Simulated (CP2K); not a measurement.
# GFN2-xTB run of CH6BFSi (SMILES BC(F)[SiH3])

What is the energy difference between two shapes of CH6BFSi at GFN2-xTB? 

The results are computed with CP2K 2026.2.

4 further runs of the same task are left out: 1 that didn't finish, 3 set aside as unsound or not needed.

## 1. The structure to begin with

CH6BFSi: 10 atoms, total charge 0, spin state singlet. As SMILES, `BC(F)[SiH3]`. The shape is that of a GFN2-xTB optimisation.

Bond lengths: B1–C2 1.538 Å, C2–F3 1.401 Å, C2–Si4 1.945 Å, B1–H5 1.169 Å, B1–H6 1.167 Å, C2–H7 1.094 Å, Si4–H8 1.463 Å, Si4–H9 1.463 Å, Si4–H10 1.462 Å. Some angles: B1–C2–F3 115.8°, B1–C2–Si4 108.3°, F3–C2–Si4 104.6°, B1–C2–H7 115.7°, F3–C2–H7 105.2°, Si4–C2–H7 106.4°, C2–B1–H5 117.8°, C2–B1–H6 120.7°, C2–Si4–H8 105.3°, C2–Si4–H9 108.3°.

## 2. Energy and gradient at GFN2-xTB

File molecule.xyz:

```xyz
10

B      0.052710     1.462070    -0.547710
C      0.221750    -0.053450    -0.749830
F      1.524240    -0.490760    -1.022800
Si    -0.258190    -0.947310     0.909380
H     -1.033000     1.894730    -0.549810
H      0.978830     2.143320    -0.347640
H     -0.400020    -0.499710    -1.531660
H      0.059080    -2.359300     0.694370
H     -1.688740    -0.746830     1.141820
H      0.543350    -0.402760     2.003880
```

File job.py:

```python
import numpy as np
from ase.io import read
from ase.calculators.cp2k import CP2K

atoms = read("molecule.xyz")
atoms.set_cell([15.2, 16.5, 15.5])
atoms.center()
template = """
&FORCE_EVAL
   METHOD QS
   &DFT
      &QS
         METHOD XTB
         EPS_DEFAULT 1.0E-10
         &XTB
            GFN_TYPE TBLITE
            &TBLITE
               METHOD GFN2
            &END TBLITE
            CHECK_ATOMIC_CHARGES F
         &END XTB
      &END QS
      &POISSON
         PERIODIC NONE
         POISSON_SOLVER ANALYTIC
      &END POISSON
      &SCF
         SCF_GUESS ATOMIC
         EPS_SCF 1.0E-07
         MAX_SCF 150
         ADDED_MOS 8
         &DIAGONALIZATION
            ALGORITHM STANDARD
         &END DIAGONALIZATION
         &MIXING
            METHOD DIRECT_P_MIXING
            ALPHA 0.4
         &END MIXING
         &SMEAR ON
            METHOD FERMI_DIRAC
            ELECTRONIC_TEMPERATURE [K] 300
         &END SMEAR
      &END SCF
      &PRINT
         &MOMENTS
            PERIODIC F
            REFERENCE COM
            MAX_MOMENT 1
         &END MOMENTS
         &MO ON
            ENERGIES T
            OCCUPATION_NUMBERS T
            NDIGITS 6
            &EACH
               QS_SCF 0
            &END EACH
            ADD_LAST NUMERIC
         &END MO
         &HIRSHFELD OFF
         &END HIRSHFELD
      &END PRINT
   &END DFT
   &SUBSYS
   &END SUBSYS
&END FORCE_EVAL
"""
calc = CP2K(command="cp2k.psmp -s", label="molecule", inp=template, basis_set=None, basis_set_file=None, potential_file=None, pseudo_potential=None, xc=None, cutoff=None, max_scf=None, charge=None, uks=False,
            force_eval_method=None, print_level="LOW", poisson_solver=None, stress_tensor=False)
atoms.calc = calc
print("E / eV:", round(atoms.get_potential_energy(), 6))
forces = atoms.get_forces()
print(np.array2string(forces, precision=5, suppress_small=True))
print("largest force / (eV/A): %.4f" % np.linalg.norm(forces, axis=1).max())
```

Command:

```bash
OMP_NUM_THREADS=1 python job.py
```

What it wrote:

```text
E / eV: -350.337607
[[-0.0092   0.00212 -0.01071]
 [-0.00194  0.00828 -0.00244]
 [-0.00022 -0.00363 -0.00106]
 [-0.00488 -0.00555  0.00299]
 [ 0.02004 -0.00603  0.0046 ]
 [-0.00944 -0.00134  0.00466]
 [ 0.00184  0.00134  0.00162]
 [-0.00034  0.00596  0.00191]
 [ 0.00882 -0.00105  0.00123]
 [-0.00469 -0.0001  -0.00279]]
largest force / (eV/A): 0.0214
```

molecule.out:

```text
CP2K| version string:                                       CP2K version 2026.2
 CP2K| Input file name                                              molecule.inp

[... 16 lines left out ...]
 *** WARNING in qs_kind_types.F:2330 :: Information provided in the input ***
[... 11 lines left out ...]
 *** WARNING in qs_kind_types.F:2330 :: Information provided in the input ***
[... 82 lines left out ...]
  Repulsive potential energy:                                   0.09877872452189
[... 4 lines left out ...]
  Electronic entropic energy:                                  -0.00000000000000
[... 5 lines left out ...]
 TB_DIPOLE| Dipole type                                             non-periodic
[... 3 lines left out ...]
 TB_DIPOLE| Derivative [a.u.]       0.00000000       0.00000000       0.00000000
[... 39 lines left out ...]
 -------------------------------------------------------------------------------
```

Run time: 2.3 s. Hardware: 1 thread of Intel Xeon Platinum 8259CL at 2.50GHz (Skylake/Cascade Lake), shared host; peak memory 0.19 GiB.

## 3. The distorted shape at the same level

File molecule.xyz:

```xyz
10

B      0.044270     1.424085    -0.547365
C      0.237448    -0.046517    -0.748340
F      1.513474    -0.468876    -1.036069
Si    -0.253181    -0.949923     0.906168
H     -1.059296     1.888827    -0.546929
H      0.981768     2.113702    -0.330829
H     -0.388485    -0.495090    -1.536664
H      0.039374    -2.349465     0.711676
H     -1.708038    -0.779448     1.121405
H      0.500574    -0.388898     2.022136
```

File job.py:

```python
import numpy as np
from ase.io import read
from ase.calculators.cp2k import CP2K

atoms = read("molecule.xyz")
atoms.set_cell([15.2, 16.5, 15.6])
atoms.center()
template = """
&FORCE_EVAL
  METHOD QS
  &DFT
    &QS
      METHOD XTB
      EPS_DEFAULT 1.0E-10
      &XTB
        GFN_TYPE TBLITE
        &TBLITE
          METHOD GFN2
        &END TBLITE
        CHECK_ATOMIC_CHARGES F
      &END XTB
    &END QS
    # isolated system
    &POISSON
      PERIODIC NONE
      POISSON_SOLVER ANALYTIC
    &END POISSON
    &SCF
      SCF_GUESS ATOMIC
      EPS_SCF 1.0E-07
      MAX_SCF 150
      ADDED_MOS 8
      &DIAGONALIZATION
        ALGORITHM STANDARD
      &END DIAGONALIZATION
      &MIXING
        METHOD DIRECT_P_MIXING
        ALPHA 0.4
      &END MIXING
      &SMEAR ON
        METHOD FERMI_DIRAC
        ELECTRONIC_TEMPERATURE [K] 300
      &END SMEAR
    &END SCF
    &PRINT
      &MOMENTS
        PERIODIC F
        REFERENCE COM
        MAX_MOMENT 1
      &END MOMENTS
      &MO ON
        ENERGIES T
        OCCUPATION_NUMBERS T
        NDIGITS 6
        &EACH
          QS_SCF 0
        &END EACH
        ADD_LAST NUMERIC
      &END MO
      &HIRSHFELD OFF
      &END HIRSHFELD
    &END PRINT
  &END DFT
  # structure
  &SUBSYS
  &END SUBSYS
&END FORCE_EVAL
"""
calculator = CP2K(command="cp2k.psmp -s", label="job", inp=template, basis_set=None, basis_set_file=None, potential_file=None, pseudo_potential=None, xc=None, cutoff=None, max_scf=None, charge=None, uks=False,
            force_eval_method=None, print_level="LOW", poisson_solver=None, stress_tensor=False)
atoms.calc = calculator
e = atoms.get_potential_energy()
f = atoms.get_forces()
print(f"energy = {e:.6f} eV")
print("forces (eV/angstrom):")
for s, v in zip(atoms.get_chemical_symbols(), f):
    print(f"{s:2s} {v[0]:10.5f} {v[1]:10.5f} {v[2]:10.5f}")
```

Command:

```bash
OMP_NUM_THREADS=1 python job.py
```

What it wrote:

```text
energy = -350.277607 eV
forces (eV/angstrom):
B    -0.31404    1.64525    0.30485
C    -0.71248   -0.93922   -0.31839
F     0.76845   -0.25094   -0.07805
Si   -0.51831    0.34365    0.10662
H     0.57631   -0.30430   -0.00431
H    -0.30571   -0.14170   -0.06013
H    -0.00099   -0.01237    0.16569
H     0.16116   -0.36354   -0.07411
H     0.29050    0.01540   -0.05828
H     0.05513    0.00776    0.01612
```

job.out:

```text
CP2K| version string:                                       CP2K version 2026.2
 CP2K| Input file name                                                   job.inp

[... 16 lines left out ...]
 *** WARNING in qs_kind_types.F:2330 :: Information provided in the input ***
[... 11 lines left out ...]
 *** WARNING in qs_kind_types.F:2330 :: Information provided in the input ***
[... 82 lines left out ...]
  Repulsive potential energy:                                   0.10120319543747
[... 4 lines left out ...]
  Electronic entropic energy:                                  -0.00000000000000
[... 5 lines left out ...]
 TB_DIPOLE| Dipole type                                             non-periodic
[... 3 lines left out ...]
 TB_DIPOLE| Derivative [a.u.]       0.00000000       0.00000000       0.00000000
[... 39 lines left out ...]
 -------------------------------------------------------------------------------
```

It took 2 s on 1 thread of Intel Xeon Platinum 8259CL at 2.50GHz (Skylake/Cascade Lake), shared host; peak memory 0.19 GiB.

## 4. What came out

At GFN2-xTB:

| quantity | value |
| --- | --- |
| first shape: total energy | -12.87467 Eh |
| first shape: dipole moment (from atomic charges alone) | 2.87 D |
| first shape: HOMO energy | -10.80 eV |
| first shape: LUMO energy | -6.94 eV |
| first shape: HOMO–LUMO gap | 3.86 eV |
| distorted shape: total energy | -12.87247 Eh |
| distorted shape: dipole moment (from atomic charges alone) | 2.80 D |
| distorted shape: HOMO energy | -10.81 eV |
| distorted shape: LUMO energy | -6.86 eV |
| distorted shape: HOMO–LUMO gap | 3.95 eV |
| energy change with the atoms displaced | 0.060 eV |

In words: With the atoms displaced the energy rises by 0.06 eV (5.8 kJ/mol). The dipole (first shape) comes from point charges on the atoms alone, without atomic dipoles, so it is partial. The dipole (distorted shape) comes from point charges on the atoms alone, without atomic dipoles, so it is partial.
